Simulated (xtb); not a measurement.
**C4H8Si (SMILES [SiH3]CC1C=C1): GFN2-xTB**

What is the vertical ionisation energy of C4H8Si at GFN2-xTB? 

The calculation is run with xtb 6.7.1.

7 further runs of the same task are left out: 7 set aside as unsound or not needed.

### Step 1. The system as given

C4H8Si has 13 atoms, charge 0, and is taken as a singlet. SMILES: `[SiH3]CC1C=C1`. The coordinates come from a GFN2-xTB relaxation. This is one conformer, not always the lowest.

Bond lengths: Si1–C2 1.902 Å, C2–C3 1.515 Å, C3–C4 1.500 Å, C3–C5 1.498 Å, C4–C5 1.300 Å, Si1–H6 1.465 Å, Si1–H7 1.464 Å, Si1–H8 1.464 Å, C2–H9 1.093 Å, C2–H10 1.092 Å, C3–H11 1.089 Å, C4–H12 1.062 Å, C5–H13 1.062 Å. Some angles: Si1–C2–C3 112.4°, C2–C3–C4 121.0°, C2–C3–C5 120.7°, C4–C3–C5 51.4°, C3–C4–C5 64.2°, C3–C5–C4 64.4°, Si1–C2–H9 109.8°, Si1–C2–H10 109.8°, C3–C2–H9 109.1°, C3–C2–H10 108.9°.

### Step 2. Energy and gradient at GFN2-xTB

coord

```
$coord
     -2.139717993653      3.033274991682     -0.339111353064  si
      0.344893915005      0.984774078065      1.258274140082  c
      0.155789021714     -1.765722296328      0.483562018030  c
      2.478054559006     -3.370572207666      0.224499463606  c
      1.407222353225     -2.692538474151     -1.880201904958  c
     -1.878066514437      5.646293790508      0.535000363143  h
     -1.795372099223      2.937182418245     -3.082766918886  h
     -4.662974801559      2.094553539274      0.299597179798  h
      0.150592274871      1.124103585234      3.309855307282  h
      2.231426402481      1.682838908502      0.795706979296  h
     -1.600616924819     -2.657068314791      1.079543843215  h
      3.947959127784     -4.326055530800      1.202848472847  h
      1.360772885082     -2.691083385035     -3.886807590392  h
$end
```

Started as:

```
$ xtb coord --grad -P 1 > out.txt
```

What it wrote:

```text
* xtb version 6.7.1
   ID    Z sym.   atoms
    1   14 si     1
    2    6 c      2-5
    3    1 h      6-13

           -------------------------------------------------
          |                Calculation Setup                |
           -------------------------------------------------

          program call               : xtb coord --grad -P 1
          coordinate file            : coord
          omp threads                :                     1

           -------------------------------------------------
          |                 G F N 2 - x T B                 |
           -------------------------------------------------

      * Hamiltonian:
        H0-scaling (s, p, d)           1.850000    2.230000    2.230000
        zeta-weighting                 0.500000
      * Dispersion:
        s8                             2.700000
        a1                             0.520000
        a2                             5.000000
        s9                             5.000000
      * Repulsion:
        kExp                           1.500000    1.000000
        rExp                           1.000000
      * Coulomb:
        alpha                          2.000000
        third order                    shell-resolved
        anisotropic                    true
        a3                             3.000000
        a5                             4.000000
        cn-shift                       1.200000
        cn-exp                         4.000000
        max-rad                        5.000000

          ...................................................
          :                      SETUP                      :
          :.................................................:
          :  # basis functions                  34          :
          :  # atomic orbitals                  33          :
          :  # shells                           19          :
          :  # electrons                        28          :
          :  max. iterations                   250          :
          :  Hamiltonian                  GFN2-xTB          :
          :  restarted?                      false          :
          :  GBSA solvation                  false          :
          :  PC potential                    false          :
          :  electronic temp.          300.0000000     K    :
          :  accuracy                    1.0000000          :
          :  -> integral cutoff          0.2500000E+02      :
          :  -> integral neglect         0.1000000E-07      :
          :  -> SCF convergence          0.1000000E-05 Eh   :
          :  -> wf. convergence          0.1000000E-03 e    :
          :  Broyden damping             0.4000000          :
          :  net charge                          0          :
          :  unpaired electrons                  0          :
          ...................................................

 iter      E             dE          RMSdq      gap      omega  full diag
   1    -14.4234273 -0.144234E+02  0.508E+00    5.14       0.0  T
   2    -14.4967950 -0.733677E-01  0.230E+00    4.87       1.0  T
   3    -14.4980810 -0.128597E-02  0.161E+00    4.70       1.0  T
   4    -14.4997952 -0.171423E-02  0.752E-01    4.57       1.0  T
   5    -14.4984341  0.136109E-02  0.555E-01    4.63       1.0  T
   6    -14.4999190 -0.148487E-02  0.289E-01    4.63       1.0  T
   7    -14.5000792 -0.160171E-03  0.813E-02    4.61       1.0  T
   8    -14.5000807 -0.149570E-05  0.251E-02    4.61       1.1  T
   9    -14.5000816 -0.921692E-06  0.112E-02    4.61       2.5  T
  10    -14.5000817 -0.164938E-06  0.175E-03    4.61      15.8  T
  11    -14.5000817  0.202665E-08  0.111E-03    4.61      25.1  T
  12    -14.5000817 -0.332795E-08  0.205E-04    4.61     135.5  T
  13    -14.5000817  0.553300E-10  0.128E-04    4.61     217.2  T

   *** convergence criteria satisfied after 13 iterations ***

         #    Occupation            Energy/Eh            Energy/eV
      -------------------------------------------------------------
         1        2.0000           -0.7156609             -19.4741
       ...           ...                  ...                  ...
         8        2.0000           -0.4607769             -12.5384
         9        2.0000           -0.4446537             -12.0996
        10        2.0000           -0.4248664             -11.5612
        11        2.0000           -0.4234266             -11.5220
        12        2.0000           -0.4190498             -11.4029
        13        2.0000           -0.3882438             -10.5647
        14        2.0000           -0.3770252             -10.2594 (HOMO)
        15                         -0.2075805              -5.6486 (LUMO)
        16                         -0.1711358              -4.6568
        17                         -0.1676590              -4.5622
        18                         -0.1671337              -4.5479
        19                         -0.0795009              -2.1633
       ...                                ...                  ...
        33                          0.8852216              24.0881
      -------------------------------------------------------------
                  HL-Gap            0.1694447 Eh            4.6108 eV
             Fermi-level           -0.2923028 Eh           -7.9540 eV

 SCC (total)                   0 d,  0 h,  0 min,  0.010 sec
 SCC setup                      ...        0 min,  0.000 sec (  0.930%)
 Dispersion                     ...        0 min,  0.000 sec (  0.671%)
 classical contributions        ...        0 min,  0.000 sec (  0.243%)
 integral evaluation            ...        0 min,  0.001 sec ( 12.303%)
 iterations                     ...        0 min,  0.005 sec ( 55.371%)
 molecular gradient             ...        0 min,  0.003 sec ( 29.396%)
 printout                       ...        0 min,  0.000 sec (  0.959%)

         :::::::::::::::::::::::::::::::::::::::::::::::::::::
         ::                     SUMMARY                     ::
         :::::::::::::::::::::::::::::::::::::::::::::::::::::
         :: total energy             -14.262203203846 Eh    ::
         :: gradient norm              0.000744929635 Eh/a0 ::
         :: HOMO-LUMO gap              4.610825283711 eV    ::
         ::.................................................::
         :: SCC energy               -14.500073177688 Eh    ::
         :: -> isotropic ES            0.013010644508 Eh    ::
         :: -> anisotropic ES          0.004663053790 Eh    ::
         :: -> anisotropic XC          0.011646795091 Eh    ::
         :: -> dispersion             -0.008017792145 Eh    ::
         :: repulsion energy           0.237869973842 Eh    ::
         :: add. restraining           0.000000000000 Eh    ::
         :: total charge              -0.000000000000 e     ::
         :::::::::::::::::::::::::::::::::::::::::::::::::::::

           -------------------------------------------------
          |                Property Printout                |
           -------------------------------------------------

    * Orbital Energies and Occupations

         #    Occupation            Energy/Eh            Energy/eV
      -------------------------------------------------------------
         1        2.0000           -0.7156609             -19.4741
         2        2.0000           -0.6444868             -17.5374
         3        2.0000           -0.5804825             -15.7957
         4        2.0000           -0.5499666             -14.9654
         5        2.0000           -0.5444576             -14.8154
         6        2.0000           -0.5085462             -13.8382
         7        2.0000           -0.4857691             -13.2184
         8        2.0000           -0.4607769             -12.5384
         9        2.0000           -0.4446537             -12.0996
        10        2.0000           -0.4248664             -11.5612
        11        2.0000           -0.4234266             -11.5220
        12        2.0000           -0.4190498             -11.4029
        13        2.0000           -0.3882438             -10.5647
        14        2.0000           -0.3770252             -10.2594 (HOMO)
        15                         -0.2075805              -5.6486 (LUMO)
        16                         -0.1711358              -4.6568
        17                         -0.1676590              -4.5622
        18                         -0.1671337              -4.5479
        19                         -0.0795009              -2.1633
        20                         -0.0700067              -1.9050
        21                         -0.0249922              -0.6801
        22                          0.0880813               2.3968
        23                          0.1259009               3.4259
        24                          0.1693757               4.6089
        25                          0.1990156               5.4155
       ...                                ...                  ...
        33                          0.8852216              24.0881
      -------------------------------------------------------------
                  HL-Gap            0.1694447 Eh            4.6108 eV
             Fermi-level           -0.2923028 Eh           -7.9540 eV

     #   Z          covCN         q      C6AA      α(0)
     1  14 si       3.646     0.443    98.978    19.076
     2   6 c        3.700    -0.158    23.747     6.969
     3   6 c        3.872    -0.018    20.853     6.493
     4   6 c        2.885    -0.041    29.017     8.831
     5   6 c        2.885    -0.043    29.075     8.840
     6   1 h        0.918    -0.106     5.764     3.755
     7   1 h        0.918    -0.098     5.490     3.664
     8   1 h        0.918    -0.099     5.531     3.678
     9   1 h        0.924     0.015     2.804     2.619
    10   1 h        0.924     0.012     2.856     2.643
    11   1 h        0.925    -0.001     3.068     2.739
    12   1 h        0.927     0.047     2.353     2.399
    13   1 h        0.927     0.046     2.364     2.404

 Mol. C6AA /au·bohr⁶  :       2043.049060
 Mol. C8AA /au·bohr⁸  :      59666.983471
 Mol. α(0) /au        :         74.111143

Wiberg/Mayer (AO) data.
largest (>0.10) Wiberg bond orders for each atom

 ---------------------------------------------------------------------------
     #   Z sym  total        # sym  WBO       # sym  WBO       # sym  WBO
 ---------------------------------------------------------------------------
     1  14 si   3.619 --     7 h    0.900     8 h    0.900     6 h    0.896
                             2 c    0.893
     2   6 c    3.980 --     3 c    1.015    10 h    0.983     9 h    0.978
                             1 si   0.893
     3   6 c    3.916 --     2 c    1.015    11 h    0.971     5 c    0.954
                             4 c    0.945
     4   6 c    3.948 --     5 c    1.977    12 h    0.965     3 c    0.945
     5   6 c    3.948 --     4 c    1.977    13 h    0.966     3 c    0.954
     6   1 h    0.988 --     1 si   0.896
     7   1 h    0.990 --     1 si   0.900
     8   1 h    0.990 --     1 si   0.900
     9   1 h    1.000 --     2 c    0.978
    10   1 h    1.000 --     2 c    0.983
    11   1 h    1.000 --     3 c    0.971
    12   1 h    0.998 --     4 c    0.965
    13   1 h    0.998 --     5 c    0.966
 ---------------------------------------------------------------------------

Topologies differ in total number of bonds
Writing topology from bond orders to xtbtopo.mol

molecular dipole:
                 x           y           z       tot (Debye)
 q only:       -0.051       0.092      -0.134
   full:        0.210      -0.148      -0.020       0.655
molecular quadrupole (traceless):
                xx          xy          yy          xz          yz          zz
 q only:        0.048      -1.115       0.044       0.083      -0.007      -0.092
  q+dip:       -0.131       0.059      -2.061       0.287       0.109       2.192
   full:       -0.037       0.040      -0.942       0.147       0.207       0.978

           -------------------------------------------------
          | TOTAL ENERGY              -14.262203203846 Eh   |
          | GRADIENT NORM               0.000744929635 Eh/α |
          | HOMO-LUMO GAP               4.610825283711 eV   |
           -------------------------------------------------

------------------------------------------------------------------------
------------------------------------------------------------------------
 total:
 * wall-time:     0 d,  0 h,  0 min,  0.020 sec
 *  cpu-time:     0 d,  0 h,  0 min,  0.020 sec
 * ratio c/w:     0.999 speedup
 SCF:
 * wall-time:     0 d,  0 h,  0 min,  0.010 sec
 *  cpu-time:     0 d,  0 h,  0 min,  0.010 sec
 * ratio c/w:     1.000 speedup
```

Standard error:

```text
normal termination of xtb
```

It took 0.046 s on 1 thread of Intel Xeon Platinum 8259CL at 2.50GHz (Skylake/Cascade Lake), shared host.

(Continued in part 2 of 2.)
